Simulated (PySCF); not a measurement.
# GaCl4−: NMR shieldings, part 2 of 2

PySCF 2.14.0. Atoms count from 0. Earlier steps stand in the parts before.

### 5 NMR shieldings: PBE0/pcSseg-1 Ga:us-x2c-TZVPall-2c in water, spin-free

What the job is given:

```
{"job": {"xc": "PBE0", "basis": {"default": "pcSseg-1", "Ga": "us-x2c-TZVPall-2c"}, "rel": "sf", "solvent": "water", "kind": "hnmr"}, "charge": -1, "multiplicity": 1}
Ga     0.000430    -0.000430    -0.000240
Cl     0.010330    -0.016710     2.171130
Cl     2.044070     0.010770    -0.733200
Cl    -1.031040     1.775940    -0.704760
Cl    -1.023790    -1.769570    -0.732920
```

Level: PBE0/pcSseg-1 Ga:us-x2c-TZVPall-2c GIAO NMR shielding, spin-free X2C, Gaussian nuclei, IEF-PCM water.

Output:

```text
spin-free SCF
coarse grid: 32680 points
cycle   1  E = -3789.0956862287  dE =  1.128e-01  |g| = 7.796e-01  |ddm| = 2.207e+00
cycle   2  E = -3789.0467886605  dE =  4.890e-02  |g| = 1.115e+00  |ddm| = 1.268e+00
cycle   3  E = -3789.1904519386  dE = -1.437e-01  |g| = 8.622e-02  |ddm| = 6.352e-01
cycle   4  E = -3789.1917921089  dE = -1.340e-03  |g| = 1.858e-02  |ddm| = 9.923e-02
cycle   5  E = -3789.1918126266  dE = -2.052e-05  |g| = 3.163e-03  |ddm| = 8.719e-03
cycle   6  E = -3789.1918150603  dE = -2.434e-06  |g| = 1.312e-03  |ddm| = 4.755e-03
final grid: 60280 points
cycle   7  E = -3789.1918698812  dE =  1.105e-07  |g| = 1.700e-03  |ddm| = 2.928e-03
cycle   8  E = -3789.1918694831  dE =  3.981e-07  |g| = 2.573e-03  |ddm| = 3.288e-03
cycle   9  E = -3789.1918705177  dE = -1.035e-06  |g| = 2.716e-04  |ddm| = 1.630e-03
cycle  10  E = -3789.1918705314  dE = -1.372e-08  |g| = 8.614e-06  |ddm| = 2.154e-04
cycle  11  E = -3789.1918705314  dE = -9.095e-12  |g| = 1.703e-06  |ddm| = 8.774e-06
converged SCF energy = -3789.1918705314
check of the scalar solution
cycle   1  E = -3789.1918705313  dE = -3.789e+03  |FDS-SDF| = 1.703e-06
cycle   2  E = -3789.1918705314  dE = -1.455e-11  |FDS-SDF| = 1.200e-06
converged, E = -3789.1918705314

Field gradients (au) and densities at the nuclei (bohr^-3)
atom        Vxx        Vyy        Vzz        centre      nuclear mean
  0 Ga     0.0003     0.0016    -0.0019      25263.654      25252.090
  1 Cl    -0.9182    -0.9184     1.8366       2816.954       2816.903
  2 Cl    -0.9181    -0.9190     1.8371       2816.954       2816.903
  3 Cl    -0.9174    -0.9189     1.8363       2816.954       2816.903
  4 Cl    -0.9178    -0.9193     1.8371       2816.954       2816.903
without picture change
  0 Ga                          -0.0020                     36252.910

Core orbital energies (eV)
atom   shell        mean    spread
  0 Ga 1s       -10276.787   0.000
  0 Ga 2s        -1282.919   0.000
  0 Ga 3s         -156.779   0.000
  0 Ga 2p        -1115.999   0.000
  0 Ga 3p         -105.904   0.000
  0 Ga 3d          -23.364   0.151
  1 Cl 1s        -2776.602   0.000
  1 Cl 2s         -260.310   0.000
  1 Cl 3s          -22.159   0.000
  1 Cl 2p         -197.029   0.131
  2 Cl 1s        -2776.604   0.000
  2 Cl 2s         -260.312   0.000
  2 Cl 3s          -22.162   0.000
  2 Cl 2p         -197.032   0.131
  3 Cl 1s        -2776.601   0.000
  3 Cl 2s         -260.309   0.000
  3 Cl 3s          -22.159   0.000
  3 Cl 2p         -197.028   0.131
  4 Cl 1s        -2776.603   0.000
  4 Cl 2s         -260.310   0.000
  4 Cl 3s          -22.160   0.000
  4 Cl 2p         -197.030   0.131

Shielding tensors (ppm)
atom      isotropic    diamagn.    paramagn.     s11        s22        s33       span
  0 Ga     1487.74     2649.55    -1161.82    1487.37    1487.70    1488.14       0.77
  1 Cl      916.26     1141.70     -225.43     849.17     849.19    1050.43     201.26
  2 Cl      916.39     1141.69     -225.30     849.33     849.42    1050.43     201.10
  3 Cl      916.21     1141.70     -225.48     849.07     849.15    1050.42     201.35
  4 Cl      916.33     1141.69     -225.37     849.17     849.31    1050.50     201.32
```

Run time: 31 s. Hardware: 1 thread of Arm Neoverse V1, shared host; peak memory 1 GiB.

### 6 NMR shieldings: PBE0/pcSseg-1 Ga:us-x2c-TZVPall-2c in dichloromethane, spin–orbit

What the job is given:

```
{"job": {"xc": "PBE0", "basis": {"default": "pcSseg-1", "Ga": "us-x2c-TZVPall-2c"}, "rel": "so", "solvent": "dichloromethane", "kind": "hnmr"}, "charge": -1, "multiplicity": 1}
Ga     0.000430    -0.000430    -0.000240
Cl     0.010330    -0.016710     2.171130
Cl     2.044070     0.010770    -0.733200
Cl    -1.031040     1.775940    -0.704760
Cl    -1.023790    -1.769570    -0.732920
```

Method: PBE0/pcSseg-1 Ga:us-x2c-TZVPall-2c GIAO NMR shielding, X2C with spin-orbit coupling, screened-nuclear two-electron part, Gaussian nuclei, IEF-PCM dichloromethane.

Output:

```text
spin-free SCF
coarse grid: 32680 points
cycle   1  E = -3789.0883669288  dE =  1.200e-01  |g| = 7.792e-01  |ddm| = 2.207e+00
cycle   2  E = -3789.0379809707  dE =  5.039e-02  |g| = 1.116e+00  |ddm| = 1.267e+00
cycle   3  E = -3789.1828505761  dE = -1.449e-01  |g| = 8.654e-02  |ddm| = 6.394e-01
cycle   4  E = -3789.1842116371  dE = -1.361e-03  |g| = 1.863e-02  |ddm| = 1.006e-01
cycle   5  E = -3789.1842327906  dE = -2.115e-05  |g| = 3.107e-03  |ddm| = 8.582e-03
cycle   6  E = -3789.1842350124  dE = -2.222e-06  |g| = 1.364e-03  |ddm| = 4.673e-03
final grid: 60280 points
cycle   7  E = -3789.1842898081  dE =  1.510e-07  |g| = 1.774e-03  |ddm| = 3.055e-03
cycle   8  E = -3789.1842893367  dE =  4.714e-07  |g| = 2.685e-03  |ddm| = 3.514e-03
cycle   9  E = -3789.1842905244  dE = -1.188e-06  |g| = 2.933e-04  |ddm| = 1.763e-03
cycle  10  E = -3789.1842905392  dE = -1.485e-08  |g| = 7.949e-06  |ddm| = 2.206e-04
cycle  11  E = -3789.1842905392  dE = -1.182e-11  |g| = 1.645e-06  |ddm| = 8.086e-06
converged SCF energy = -3789.1842905392
two-component SCF
cycle   1  E = -3789.1523997753  dE = -3.789e+03  |FDS-SDF| = 5.101e+00
cycle   2  E = -3789.2186443943  dE = -6.624e-02  |FDS-SDF| = 6.342e-02
cycle   3  E = -3789.2186996664  dE = -5.527e-05  |FDS-SDF| = 1.781e-03
cycle   4  E = -3789.2187009543  dE = -1.288e-06  |FDS-SDF| = 6.490e-04
cycle   5  E = -3789.2187010496  dE = -9.529e-08  |FDS-SDF| = 5.015e-04
cycle   6  E = -3789.2187010893  dE = -3.963e-08  |FDS-SDF| = 6.385e-05
cycle   7  E = -3789.2187010920  dE = -2.689e-09  |FDS-SDF| = 1.363e-05
converged, E = -3789.2187010920

Field gradients (au) and densities at the nuclei (bohr^-3)
atom        Vxx        Vyy        Vzz        centre      nuclear mean
  0 Ga     0.0003     0.0016    -0.0019      25264.702      25253.138
  1 Cl    -0.9208    -0.9210     1.8418       2816.936       2816.885
  2 Cl    -0.9206    -0.9215     1.8421       2816.937       2816.885
  3 Cl    -0.9195    -0.9217     1.8412       2816.936       2816.885
  4 Cl    -0.9200    -0.9220     1.8420       2816.937       2816.885
without picture change
  0 Ga                          -0.0020                     36252.688

Core orbital energies (eV)
atom   shell        mean    spread
  0 Ga 1s       -10276.273   0.000
  0 Ga 2s        -1282.492   0.000
  0 Ga 3s         -156.370   0.000
  0 Ga 2p1/2     -1134.051   0.000
  0 Ga 2p3/2     -1106.531   0.000
  0 Ga 3p1/2      -107.962   0.000
  0 Ga 3p3/2      -104.289   0.000
  0 Ga 3d3/2       -23.233   0.000
  0 Ga 3d5/2       -22.772   0.104
  1 Cl 1s        -2776.190   0.000
  1 Cl 2s         -259.898   0.000
  1 Cl 3s          -21.747   0.000
  1 Cl 2p1/2      -197.737   0.000
  1 Cl 2p3/2      -196.058   0.086
  2 Cl 1s        -2776.193   0.000
  2 Cl 2s         -259.901   0.000
  2 Cl 3s          -21.750   0.000
  2 Cl 2p1/2      -197.739   0.000
  2 Cl 2p3/2      -196.061   0.086
  3 Cl 1s        -2776.190   0.000
  3 Cl 2s         -259.898   0.000
  3 Cl 3s          -21.747   0.000
  3 Cl 2p1/2      -197.736   0.000
  3 Cl 2p3/2      -196.058   0.085
  4 Cl 1s        -2776.192   0.000
  4 Cl 2s         -259.899   0.000
  4 Cl 3s          -21.748   0.000
  4 Cl 2p1/2      -197.738   0.000
  4 Cl 2p3/2      -196.059   0.085

Shielding tensors (ppm)
atom      isotropic    diamagn.    paramagn.     s11        s22        s33       span
  0 Ga     1720.08     2543.16     -823.09    1719.72    1720.03    1720.48       0.75
  1 Cl      903.90     1124.08     -220.18     838.78     838.80    1034.10     195.32
  2 Cl      904.05     1124.07     -220.03     838.97     839.05    1034.12     195.16
  3 Cl      903.87     1124.08     -220.21     838.71     838.80    1034.10     195.39
  4 Cl      903.99     1124.08     -220.09     838.82     838.96    1034.18     195.36
```

Run time: 1.9 min. Hardware: 1 thread of Arm Neoverse V1, shared host; peak memory 1.1 GiB.

Key values:

| quantity | value |
| --- | --- |
| energy from spin-orbit coupling | -0.0344 Eh |

### 7 NMR shieldings: PBE0/pcSseg-1 Ga:us-x2c-TZVPall-2c in dichloromethane, spin-free

What the job is given:

```
{"job": {"xc": "PBE0", "basis": {"default": "pcSseg-1", "Ga": "us-x2c-TZVPall-2c"}, "rel": "sf", "solvent": "dichloromethane", "kind": "hnmr"}, "charge": -1, "multiplicity": 1}
Ga     0.000430    -0.000430    -0.000240
Cl     0.010330    -0.016710     2.171130
Cl     2.044070     0.010770    -0.733200
Cl    -1.031040     1.775940    -0.704760
Cl    -1.023790    -1.769570    -0.732920
```

With the program's defaults for keys left out, this is: PBE0/pcSseg-1 Ga:us-x2c-TZVPall-2c GIAO NMR shielding, spin-free X2C, Gaussian nuclei, IEF-PCM dichloromethane.

Output:

```text
spin-free SCF
coarse grid: 32680 points
cycle   1  E = -3789.0883669288  dE =  1.200e-01  |g| = 7.792e-01  |ddm| = 2.207e+00
cycle   2  E = -3789.0379809707  dE =  5.039e-02  |g| = 1.116e+00  |ddm| = 1.267e+00
cycle   3  E = -3789.1828505761  dE = -1.449e-01  |g| = 8.654e-02  |ddm| = 6.394e-01
cycle   4  E = -3789.1842116371  dE = -1.361e-03  |g| = 1.863e-02  |ddm| = 1.006e-01
cycle   5  E = -3789.1842327906  dE = -2.115e-05  |g| = 3.107e-03  |ddm| = 8.582e-03
cycle   6  E = -3789.1842350124  dE = -2.222e-06  |g| = 1.364e-03  |ddm| = 4.673e-03
final grid: 60280 points
cycle   7  E = -3789.1842898081  dE =  1.510e-07  |g| = 1.774e-03  |ddm| = 3.055e-03
cycle   8  E = -3789.1842893367  dE =  4.714e-07  |g| = 2.685e-03  |ddm| = 3.514e-03
cycle   9  E = -3789.1842905244  dE = -1.188e-06  |g| = 2.933e-04  |ddm| = 1.763e-03
cycle  10  E = -3789.1842905392  dE = -1.485e-08  |g| = 7.949e-06  |ddm| = 2.206e-04
cycle  11  E = -3789.1842905392  dE = -1.182e-11  |g| = 1.645e-06  |ddm| = 8.086e-06
converged SCF energy = -3789.1842905392
check of the scalar solution
cycle   1  E = -3789.1842905393  dE = -3.789e+03  |FDS-SDF| = 1.645e-06
cycle   2  E = -3789.1842905392  dE =  6.366e-11  |FDS-SDF| = 1.147e-06
converged, E = -3789.1842905392

Field gradients (au) and densities at the nuclei (bohr^-3)
atom        Vxx        Vyy        Vzz        centre      nuclear mean
  0 Ga     0.0003     0.0016    -0.0019      25263.649      25252.086
  1 Cl    -0.9208    -0.9210     1.8419       2816.952       2816.901
  2 Cl    -0.9207    -0.9215     1.8422       2816.953       2816.901
  3 Cl    -0.9195    -0.9217     1.8413       2816.952       2816.901
  4 Cl    -0.9201    -0.9220     1.8421       2816.953       2816.901
without picture change
  0 Ga                          -0.0020                     36252.904

Core orbital energies (eV)
atom   shell        mean    spread
  0 Ga 1s       -10276.379   0.000
  0 Ga 2s        -1282.511   0.000
  0 Ga 3s         -156.372   0.000
  0 Ga 2p        -1115.591   0.000
  0 Ga 3p         -105.496   0.000
  0 Ga 3d          -22.956   0.151
  1 Cl 1s        -2776.189   0.000
  1 Cl 2s         -259.897   0.000
  1 Cl 3s          -21.747   0.000
  1 Cl 2p         -196.617   0.131
  2 Cl 1s        -2776.192   0.000
  2 Cl 2s         -259.900   0.000
  2 Cl 3s          -21.750   0.000
  2 Cl 2p         -196.619   0.132
  3 Cl 1s        -2776.189   0.000
  3 Cl 2s         -259.897   0.000
  3 Cl 3s          -21.747   0.000
  3 Cl 2p         -196.617   0.131
  4 Cl 1s        -2776.191   0.000
  4 Cl 2s         -259.899   0.000
  4 Cl 3s          -21.748   0.000
  4 Cl 2p         -196.618   0.131

Shielding tensors (ppm)
atom      isotropic    diamagn.    paramagn.     s11        s22        s33       span
  0 Ga     1488.24     2649.51    -1161.27    1487.87    1488.20    1488.66       0.79
  1 Cl      916.40     1141.70     -225.30     849.36     849.38    1050.46     201.10
  2 Cl      916.55     1141.70     -225.15     849.55     849.63    1050.48     200.93
  3 Cl      916.38     1141.70     -225.32     849.29     849.39    1050.46     201.17
  4 Cl      916.50     1141.70     -225.21     849.40     849.54    1050.54     201.14
```

Wall time 32 s (1 thread of Arm Neoverse V1, shared host); peak memory 1 GiB.

### 8 Shieldings side by side

| run | Ga0 | Cl2 | Cl4 | Cl1 | Cl3 | time |
| --- | --- | --- | --- | --- | --- | --- |
| step 2, PBE0/pcSseg-1 Ga:us-x2c-TZVPall-2c, spin–orbit | 1724.1 | 905.4 | 905.3 | 905.2 | 905.1 | 1.9 min |
| step 3, PBE0/pcSseg-1 Ga:us-x2c-TZVPall-2c, spin-free | 1492.4 | 917.9 | 917.8 | 917.8 | 917.7 | 31 s |
| step 4, PBE0/pcSseg-1 Ga:us-x2c-TZVPall-2c in water, spin–orbit | 1719.6 | 903.9 | 903.8 | 903.8 | 903.7 | 1.8 min |
| step 5, PBE0/pcSseg-1 Ga:us-x2c-TZVPall-2c in water, spin-free | 1487.7 | 916.4 | 916.3 | 916.3 | 916.2 | 31 s |
| step 6, PBE0/pcSseg-1 Ga:us-x2c-TZVPall-2c in dichloromethane, spin–orbit | 1720.1 | 904.0 | 904.0 | 903.9 | 903.9 | 1.9 min |
| step 7, PBE0/pcSseg-1 Ga:us-x2c-TZVPall-2c in dichloromethane, spin-free | 1488.2 | 916.6 | 916.5 | 916.4 | 916.4 | 32 s |

### 9 Results

What follows sums up all 2 parts.

```
                                                                                                   quantity                                                       value
                   energy from spin-orbit coupling (step 2, PBE0/pcSseg-1 Ga:us-x2c-TZVPall-2c, spin–orbit)                                                  -0.0344 Eh
                                        shieldings (step 2, PBE0/pcSseg-1 Ga:us-x2c-TZVPall-2c, spin–orbit)  Ga0 1724.1, Cl1 905.2, Cl2 905.4, Cl3 905.1, Cl4 905.3 ppm
                                         shieldings (step 3, PBE0/pcSseg-1 Ga:us-x2c-TZVPall-2c, spin-free)  Ga0 1492.4, Cl1 917.8, Cl2 917.9, Cl3 917.7, Cl4 917.8 ppm
          energy from spin-orbit coupling (step 4, PBE0/pcSseg-1 Ga:us-x2c-TZVPall-2c in water, spin–orbit)                                                  -0.0344 Eh
                               shieldings (step 4, PBE0/pcSseg-1 Ga:us-x2c-TZVPall-2c in water, spin–orbit)  Ga0 1719.6, Cl1 903.8, Cl2 903.9, Cl3 903.7, Cl4 903.8 ppm
                                shieldings (step 5, PBE0/pcSseg-1 Ga:us-x2c-TZVPall-2c in water, spin-free)  Ga0 1487.7, Cl1 916.3, Cl2 916.4, Cl3 916.2, Cl4 916.3 ppm
energy from spin-orbit coupling (step 6, PBE0/pcSseg-1 Ga:us-x2c-TZVPall-2c in dichloromethane, spin–orbit)                                                  -0.0344 Eh
                     shieldings (step 6, PBE0/pcSseg-1 Ga:us-x2c-TZVPall-2c in dichloromethane, spin–orbit)  Ga0 1720.1, Cl1 903.9, Cl2 904.0, Cl3 903.9, Cl4 904.0 ppm
                      shieldings (step 7, PBE0/pcSseg-1 Ga:us-x2c-TZVPall-2c in dichloromethane, spin-free)  Ga0 1488.2, Cl1 916.4, Cl2 916.6, Cl3 916.4, Cl4 916.5 ppm
```

A continuum can't give the shift that close solvent molecules cause at an ion. Ga0 moves most between the runs, by 236 ppm; the labels say what changes from run to run. The geometry comes from tight binding, which is rough for metal atoms, and these values hang on it.
